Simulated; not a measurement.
# Ti2H3: one candidate of a structure search, part 2 of 3

Aim: relax a trial structure of Ti2H3 and see where it ends.

DFT PBE, scalar-relativistic, plane waves, PAW. The steps go on from the part before.

## (4) Another rough relaxation

The end of the coarse run is made exact in the group found at a tolerance of 0.06 Å and reduced to its primitive cell.

Contents of input.yaml:

```yaml
crystal:
  lattice:
    - [2.9441477224, 0.0, 0.0]
    - [0.0, 2.1923797745, 3.6190494589]
    - [0.0, -2.1923797745, 3.6190494589]
  atoms:
    - { symbol: Ti, position: [0.5, 0.3911901292, 0.3911901292] }
    - { symbol: Ti, position: [0.0, 0.0483164772, 0.0483164772] }
    - { symbol: H, position: [0.5, 0.3778142228, 0.8922432482] }
    - { symbol: H, position: [0.5, 0.8922432482, 0.3778142228] }
    - { symbol: H, position: [0.5, 0.8806802127, 0.8806802127] }
basis:
  ecutwfc: 420
kpoints:
  mp_grid: { grid: [6, 4, 4] }
hamiltonian:
  xc: pbe
scf:
  occupations: { method: gaussian, width: 0.1 }
  lower_state_search: "off"
output:
  forces: true
  stress: true
  eigenvalues: true
relax:
  adjacent_minimum: "off"
  f_tol: 0.04
  max_steps: 70
  cell: { stress_tol: 0.4 }
```

On the command line:

```console
dft run input.yaml --threads 1 --pin off --max-ram 2560MiB --backend cpu --events-out ev --progress --plain --runs-dir out
```

The program printed:

```text
Warning: RAYON_NUM_THREADS=1 ignored (pool sized by the plan → 1); use --threads N
Engine: dft, x86_64-unknown-linux-gnu
Pseudopotentials: kind: paw
Pseudopotential: Ti, paw, valence charge 12, recommended cutoff 420 eV (normal), Ti.paw
Pseudopotential: H, paw, valence charge 1, recommended cutoff 420 eV (normal), H.paw
Functional definition: PBE
  parameter kappa = 0.804
  parameter beta = 0.06672455060314922
  exchange = pbe_x(kappa = kappa, mu = beta*pi^2/3)
  correlation = pbe_c(beta = beta)
Crystal: 5 atoms, lattice volume = 46.720 Å³
Basis set: ecut = 420 eV, 907 PW (Γ), exchange–correlation on 40×60×60 points (8 copies of the dense FFT grid, shifted against one another)
Bands: 19, of which v1, the nominal top of the filled ones, is band 14 counted from 1 (13 counted from 0)
Symmetry: 4 space group operations
Space group: Amm2 (ITA 38), of the structure as read, at distance tolerance 3.6e-5 Å
k-points: 28 of 96 (time reversal used)
Non-local potential: Ti, projectors of the file, l = 0: 3, l = 1: 2, l = 2: 3, l = 3: 1
Non-local potential: H, projectors of the file, l = 0: 2, l = 1: 1
PAW form: soft (Blöchl's): semilocal exchange-correlation on the pseudo side does not see the compensation charge
PAW one-centre angular grid: Ti, 590 points (default); XC on 64 Gauss nodes
PAW one-centre angular grid: H, 110 points (default); XC on 64 Gauss nodes
Initial density: superposition of atomic densities (neutral atoms: chi_scale 0, normalization atom), corrected by the library's trained network
Initial wavefunctions: pseudopotential atomic-orbital guess
Functional: x = pbe(κ = 0.804, μ = 0.2195149727645171), c = pbe(β = 0.06672455060314922)
SCF iter   1: F=—  HF=-5047.475907 eV  |F-HF|=—  |Δ(HF+E_count)|=         —  Δρ=1.95e-2  dr2=2.56e-1  ethr=1.77e-3  ⟨swp⟩=4.2  Hψ=2202  notcnv=0
preconditioner: auto → none  [metal: Δε(μ)=0.061 eV  Ē_g=4.874 eV  σ=0.100 eV  W_gap=0.33  n_scr=8 (ndim 8)  ℏωp=18.0 eV  f_vac=0.000  D(μ)=3.20/eV (n_scr^D=32)  sad-step TF]
SCF iter   2: F=—  HF=-5047.453884 eV  |F-HF|=—  |Δ(HF+E_count)|=   2.20e-2  Δρ=1.46e-2  dr2=1.77e-1  ethr=9.49e-4  ⟨swp⟩=1.2  Hψ=761  notcnv=0
SCF iter   3: F=—  HF=-5047.435266 eV  |F-HF|=—  |Δ(HF+E_count)|=   1.86e-2  Δρ=2.42e-3  dr2=3.27e-3  ethr=6.55e-4  ⟨swp⟩=2.0  Hψ=659  notcnv=0
SCF iter   4: F=—  HF=-5047.435152 eV  |F-HF|=—  |Δ(HF+E_count)|=   1.13e-4  Δρ=6.49e-4  dr2=1.90e-4  ethr=1.21e-5  ⟨swp⟩=2.4  Hψ=730  notcnv=0
SCF iter   5: F=—  HF=-5047.435114 eV  |F-HF|=—  |Δ(HF+E_count)|=   3.78e-5  Δρ=2.21e-4  dr2=2.63e-5  ethr=7.05e-7  ⟨swp⟩=2.3  Hψ=832  notcnv=0
SCF iter   6: F=—  HF=-5047.435162 eV  |F-HF|=—  |Δ(HF+E_count)|=   4.81e-5  Δρ=5.65e-5  dr2=1.47e-6  ethr=9.73e-8  ⟨swp⟩=2.0  Hψ=685  notcnv=0  defer=17
SCF iter   7: F=-5047.435162 eV  HF=-5047.435162 eV  |F-HF|=2.21e-8  |Δ(HF+E_count)|=   3.13e-7  Δρ=9.83e-6  dr2=4.29e-8  ethr=3.70e-10  ⟨swp⟩=5.7  Hψ=2235  notcnv=0
SCF 1 converged in 7 iterations: F = -5047.435162 eV  dr2 = 4.29e-8
relax step   1: F+E_penalty+E_count = -5047.43516211 eV  Δ(F+E_penalty+E_count) = +0.000e0 eV  max|allowed force component| = 4.800e-2 eV/Å  Δτ_max = 0.0000 Å  P = +0.164 GPa  Ω = 46.720 Å³  (7 SCF iters, dr2 threshold 1.00e-7 eV, accepted)
Crystal: 5 atoms, lattice volume = 46.729 Å³
Basis set: ecut = 420 eV, 899 PW (Γ), exchange–correlation on 40×60×60 points (8 copies of the dense FFT grid, shifted against one another)
Initial density: handed on by an earlier stage of this run
Initial wavefunctions: those handed on with the density
iter 1 solved again at ethr=5.12e-6 eV; its pass at ethr=3.10e-3 eV (dr2=1.38e-3 eV) is discarded
SCF iter   1: F=—  HF=-5047.435881 eV  |F-HF|=—  |Δ(HF+E_count)|=         —  Δρ=1.86e-3  dr2=1.34e-3  ethr=5.12e-6  ⟨swp⟩=2.4  Hψ=3007  notcnv=0
preconditioner: auto → none  [metal: Δε(μ)=0.042 eV  Ē_g=4.861 eV  σ=0.100 eV  W_gap=0.23  n_scr=8 (ndim 8)  ℏωp=18.0 eV  f_vac=0.000  D(μ)=3.50/eV (n_scr^D=44)]
SCF iter   2: F=—  HF=-5047.435761 eV  |F-HF|=—  |Δ(HF+E_count)|=   1.20e-4  Δρ=8.49e-4  dr2=2.08e-4  ethr=4.97e-6  ⟨swp⟩=1.0  Hψ=533  notcnv=0
SCF iter   3: F=—  HF=-5047.435762 eV  |F-HF|=—  |Δ(HF+E_count)|=   9.02e-7  Δρ=1.94e-4  dr2=1.46e-5  ethr=7.72e-7  ⟨swp⟩=1.6  Hψ=565  notcnv=0
SCF iter   4: F=—  HF=-5047.435807 eV  |F-HF|=—  |Δ(HF+E_count)|=   4.48e-5  Δρ=4.86e-5  dr2=6.78e-7  ethr=5.42e-8  ⟨swp⟩=2.1  Hψ=711  notcnv=0
iter 5 did not close the SCF: its close was put off for the readings that it lacked (scf_convergence_deferred on its scf_iter line)
SCF iter   5: F=-5047.435807 eV  HF=-5047.435807 eV  |F-HF|=2.73e-11  |Δ(HF+E_count)|=   5.11e-8  Δρ=1.33e-5  dr2=3.74e-8  ethr=2.51e-9  ⟨swp⟩=2.1  Hψ=826  notcnv=0
SCF iter   6: F=-5047.435807 eV  HF=-5047.435807 eV  |F-HF|=2.38e-9  |Δ(HF+E_count)|=   7.41e-9  Δρ=2.89e-6  dr2=3.73e-9  ethr=1.39e-10  ⟨swp⟩=2.0  Hψ=1604  notcnv=0
SCF 2 converged in 6 iterations: F = -5047.435807 eV  dr2 = 3.73e-9
relax step   2: F+E_penalty+E_count = -5047.43580709 eV  Δ(F+E_penalty+E_count) = -6.450e-4 eV  max|allowed force component| = 3.435e-2 eV/Å  Δτ_max = 0.0174 Å  P = +0.025 GPa  Ω = 46.729 Å³  energy of the carried Pulay correction = -8.018e-6 eV  (6 SCF iters, dr2 threshold 1.44e-7 eV, accepted)
Initial wavefunctions: pseudopotential atomic-orbital guess (no wavefunctions were taken with the density)
iter 1 solved again at ethr=6.65e-9 eV; its pass at ethr=3.10e-3 eV (dr2=1.80e-6 eV) is discarded
SCF iter   1: F=—  HF=-5047.435745 eV  |F-HF|=—  |Δ(HF+E_count)|=         —  Δρ=3.44e-5  dr2=2.04e-8  ethr=6.65e-9  ⟨swp⟩=3.6  Hψ=3851  notcnv=0
preconditioner: auto → none  [metal: Δε(μ)=0.038 eV  Ē_g=4.862 eV  σ=0.100 eV  W_gap=0.21  n_scr=8 (ndim 8)  ℏωp=18.0 eV  f_vac=0.000  D(μ)=3.52/eV (n_scr^D=44)]
SCF iter   2: F=—  HF=-5047.435796 eV  |F-HF|=—  |Δ(HF+E_count)|=   5.10e-5  Δρ=1.72e-5  dr2=4.52e-9  ethr=7.54e-11  ⟨swp⟩=2.0  Hψ=832  notcnv=0
iter 3 did not close the SCF: its close was put off for the readings that it lacked (scf_convergence_deferred on its scf_iter line)
SCF iter   3: F=-5047.435797 eV  HF=-5047.435797 eV  |F-HF|=2.33e-8  |Δ(HF+E_count)|=   8.45e-7  Δρ=3.01e-6  dr2=8.60e-10  ethr=1.67e-11  ⟨swp⟩=2.0  Hψ=682  notcnv=0
iter 4 did not close the SCF: its close was put off for the readings that it lacked (scf_convergence_deferred on its scf_iter line)
SCF iter   4: F=-5047.435797 eV  HF=-5047.435797 eV  |F-HF|=8.19e-12  |Δ(HF+E_count)|=   2.37e-8  Δρ=2.09e-7  dr2=9.84e-12  ethr=3.19e-12  ⟨swp⟩=2.1  Hψ=735  notcnv=0
iter 5 did not close the SCF: its close was put off for the readings that it lacked (scf_convergence_deferred on its scf_iter line)
SCF iter   5: F=-5047.435797 eV  HF=-5047.435797 eV  |F-HF|=1.82e-12  |Δ(HF+E_count)|=  1.00e-11  Δρ=8.26e-8  dr2=9.58e-13  ethr=1.00e-12  ⟨swp⟩=1.0  Hψ=532  notcnv=0
iter 6 did not close the SCF: its close was put off for the readings that it lacked (scf_convergence_deferred on its scf_iter line)
SCF iter   6: F=-5047.435797 eV  HF=-5047.435797 eV  |F-HF|=0.00e0  |Δ(HF+E_count)|=  1.82e-12  Δρ=1.98e-8  dr2=6.95e-14  ethr=1.00e-12  ⟨swp⟩=1.0  Hψ=532  notcnv=0
SCF iter   7: F=-5047.435797 eV  HF=-5047.435797 eV  |F-HF|=1.82e-12  |Δ(HF+E_count)|=  9.09e-13  Δρ=6.70e-9  dr2=8.82e-15  ethr=1.00e-12  ⟨swp⟩=1.0  Hψ=1176  notcnv=0
SCF 3 converged in 7 iterations: F = -5047.435797 eV  dr2 = 8.82e-15
relax step   3: F+E_penalty+E_count = -5047.43579704 eV  Δ(F+E_penalty+E_count) = +1.005e-5 eV  max|allowed force component| = 3.435e-2 eV/Å  Δτ_max = 0.0000 Å  P = +0.026 GPa  Ω = 46.729 Å³  stress off target by 3.76e-1 GPa  SCF on the basis re-selected at this cell (its energy is not comparable with the rows above)  (7 SCF iters)
basis re-selected at this cell: Δ(F+E_penalty+E_count) = +1.005e-5 eV, ΔP = +0.001 GPa vs the last step (what re-selecting the basis moved, of the pressure what is left beyond the Pulay correction that the steps carried, after the strain that the cell walked since its last selection, with what the two solves' SCF thresholds leave and, on support functions, any second-order correction that the steps lacked; it is no measure of the basis error at this ecutwfc). This SCF's stress stands 3.76e-1 GPa from its target on what of the cell is left free (relax.cell.stress_tol is 4.00e-1 GPa) and its largest allowed force component is 3.43e-2 eV/Å (relax.f_tol is 4.00e-2 eV/Å): within both
SCF converged after 7 iterations
Free energy (F): -5047.435797 eV
Harris-Foulkes:  -5047.435797 eV  (|F-HF|=1.82e-12)
Internal energy: -5047.418183 eV  (E = F + TS)
E sigma→0 (E₀):  -5047.426990 eV
Entropy (-TS):   -0.017614 eV (-3.523 meV/atom)
Fermi energy:    10.158770 eV
--- Per-component energies (eV) ---
  E_band       = -387.330250
  E_kinetic    = 586.852607
  E_local      = -2020.477858  (includes V_loc(G=0)·N_el)
  E_nonlocal   = 19.951661
  E_hartree    = 824.819574
  E_xc         = -222.711847
  E_vxc        = -279.932082  (∫ρ·V_xc dr)
  E_paw        = -2096.577402  (= ΣΔE_a)
  E_vpaw       = -343.360253  (= ΣTr[D̂ρ^β])
  E_aug_tail   = -0.003469  (compensation charges beyond the density's cutoff)
  E_ewald      = -2139.271449
  E_smearing   = -0.017614  (= −TS)
  E_closure    = 0.000000  (closes the sum)
  Σ components = -5047.435797   (vs F -5047.435797, Δ=0.00e0)
--- Forces (eV/Å), atoms counted from 1 ---
  atom   1  Ti     0.00000000     0.00000000    -0.00664714
  atom   2  Ti     0.00000000     0.00000000     0.01076090
  atom   3  H     -0.00000000    -0.03434543     0.00078367
  atom   4  H      0.00000000     0.03434543     0.00078367
  atom   5  H      0.00000000    -0.00000000    -0.00568112
  max |Σ_I F_I| component: 1.79e-8 eV/Å
--- Stress (GPa, compression-positive) ---
        0.005693      -0.000000      -0.000000
       -0.000000      -0.305275      -0.000000
       -0.000000      -0.000000       0.376188
  P = ⅓ Tr σ = 0.0255 GPa (0.255 kbar)
--- Band table (eV; the first three rows and the last of 28) ---
  k-point 0: bands = ["-46.8186", "-46.6211", "-23.2348", "-23.2290", "-22.9691", "-22.7944", "-22.7628", "-22.6539", "0.9291", "6.2049", "6.7237", "7.7984", "10.3909", "10.4067", "10.6993", "11.2111", "11.2906", "12.8594", "12.9487"]
  k-point 1: bands = ["-46.8067", "-46.6329", "-23.2549", "-23.2104", "-22.9529", "-22.8040", "-22.7643", "-22.6704", "1.5566", "5.3122", "7.0150", "7.9662", "10.1706", "10.3362", "10.8309", "11.1191", "11.2860", "12.6771", "13.0594"]
  k-point 2: bands = ["-46.7929", "-46.6466", "-23.2742", "-23.1883", "-22.9346", "-22.8342", "-22.7493", "-22.6889", "2.6955", "3.9963", "7.5800", "7.8287", "10.0613", "10.3340", "10.5066", "10.9944", "11.3292", "12.3003", "12.4743"]
  k-point 27: bands = ["-46.7545", "-46.6094", "-23.4436", "-23.1159", "-23.1119", "-23.0033", "-22.8066", "-22.7137", "4.3105", "5.2746", "6.0011", "8.4917", "9.6044", "10.6679", "10.6843", "11.2069", "12.0153", "12.0599", "13.3138"]
--- Relaxed structure (2 steps of the walk, 2 accepted, 1 SCFs on fresh bases) ---
  F+E_penalty+E_count = -5047.43579704 eV   max|allowed force component| = 3.435e-2 eV/Å   (the final SCF, on the basis selected at the relaxed cell)
  cell:  # Å, volume = 46.7288 Å³
    - [2.9421722952784415, 7.871728759269667e-34, 1.2505176988671131e-18]
    - [1.5371801377346204e-18, 2.187236010238044, 3.630708181607487]
    - [1.5371801377346192e-18, -2.187236010238044, 3.630708181607487]
  atoms:
    - { symbol: Ti, position: [0.5, 0.38960835303386887, 0.38960835303386887] }
    - { symbol: Ti, position: [5.541118672867531e-19, 0.04966989238697074, 0.04966989238697074] }
    - { symbol: H, position: [0.5, 0.38140797305794205, 0.8879607652628299] }
    - { symbol: H, position: [0.5, 0.8879607652628299, 0.38140797305794205] }
    - { symbol: H, position: [0.5, 0.8815973063583882, 0.8815973063583882] }
```

It took 4.3 s on 1 thread of Intel Xeon 6975P-C (Granite Rapids), shared host; peak memory 0.35 GiB.

Relaxation path:

```
step  energy from step 1 (eV/cell)  largest force component (eV/Å)  pressure (GPa)  volume (Å³)
   1                        0.0000                          0.0480            0.16        46.72
   2                       -0.0006                          0.0344            0.02        46.73
   3                       -0.0006                          0.0343            0.03        46.73
```

Step 1 is the start. Step 3 repeats the geometry before it on a plane-wave basis chosen anew for that cell, so its energy need not be comparable with the rows above.

Lengths and angles in the start's conventional setting:

|  | before | after | change |
| --- | --- | --- | --- |
| a (Å) | 2.944 | 2.942 | -0.1 % |
| b (Å) | 4.385 | 4.374 | -0.2 % |
| c (Å) | 7.238 | 7.261 | +0.3 % |
| volume (Å³/atom) | 9.34 | 9.35 | 0.0 % |
| shortest distance (Å) | 1.908 | 1.911 | +0.2 % |
| space group (0.01 Å) | Amm2 | Amm2 | same |

The run keeps the 4 symmetry operations of the start, so it could not have lowered the symmetry.

## (5) Spin check on a coarse mesh

Contents of input.yaml:

```yaml
crystal:
  lattice:
    - [2.9421722953, 0.0, 0.0]
    - [0.0, 2.1872360102, 3.6307081816]
    - [0.0, -2.1872360102, 3.6307081816]
  atoms:
    - { symbol: Ti, position: [0.5, 0.389608353, 0.389608353], spin: 1.0 }
    - { symbol: Ti, position: [0.0, 0.0496698924, 0.0496698924], spin: 1.0 }
    - { symbol: H, position: [0.5, 0.3814079731, 0.8879607653] }
    - { symbol: H, position: [0.5, 0.8879607653, 0.3814079731] }
    - { symbol: H, position: [0.5, 0.8815973064, 0.8815973064] }
basis:
  ecutwfc: 420
kpoints:
  mp_grid: { grid: [6, 4, 4] }
hamiltonian:
  xc: pbe
scf:
  occupations: { method: gaussian, width: 0.1 }
  lower_state_search: "off"
output:
  forces: true
  stress: true
  eigenvalues: true
  populations: true
magnetization:
  spin_polarized: true
```

On the command line:

```console
dft run input.yaml --threads 1 --pin off --max-ram 2560MiB --backend cpu --events-out ev --progress --plain --runs-dir out
```

The program printed, shortened:

```text
[...]
SCF converged after 27 iterations
Magnetization: -0.0000 μB (13.5000 up, 13.5000 down)
Absolute magnetization: 0.0000 μB (∫|ρ↑−ρ↓|, with the PAW one-centre terms)
Spin contamination: 0.0000 ħ² per cell (⟨S²⟩ above its minimum at these occupations)
[...]
--- Löwdin populations: 5 sites ---
  site symbol       q [e]    m [muB]
     0     Ti     11.5768    -0.0000
     1     Ti     11.6200    -0.0000
     2      H      1.2089     0.0000
     3      H      1.2089     0.0000
     4      H      1.2051     0.0000
  spilling = 0.006679 (of n_electrons = 27.000000)
```

Run time: 7.1 s. Hardware: 1 thread of Intel Xeon 6975P-C (Granite Rapids), shared host; peak memory 0.36 GiB.

By site:

```csv
atom,Löwdin electrons
Ti1,11.58
Ti2,11.62
H3,1.21
H4,1.21
H5,1.21
```

The Löwdin counts miss 0.18 of the 27 electrons, which the atomic orbitals do not span, so they are no charges.

The same cell is solved with trial moments on Ti. The largest site moment that stays is 0.00 μB and the cell's total 0.00 μB. The workflow keeps spin only above 0.25 μB on a site, so the next run goes without spin.

(Continued in part 3 of 3.)
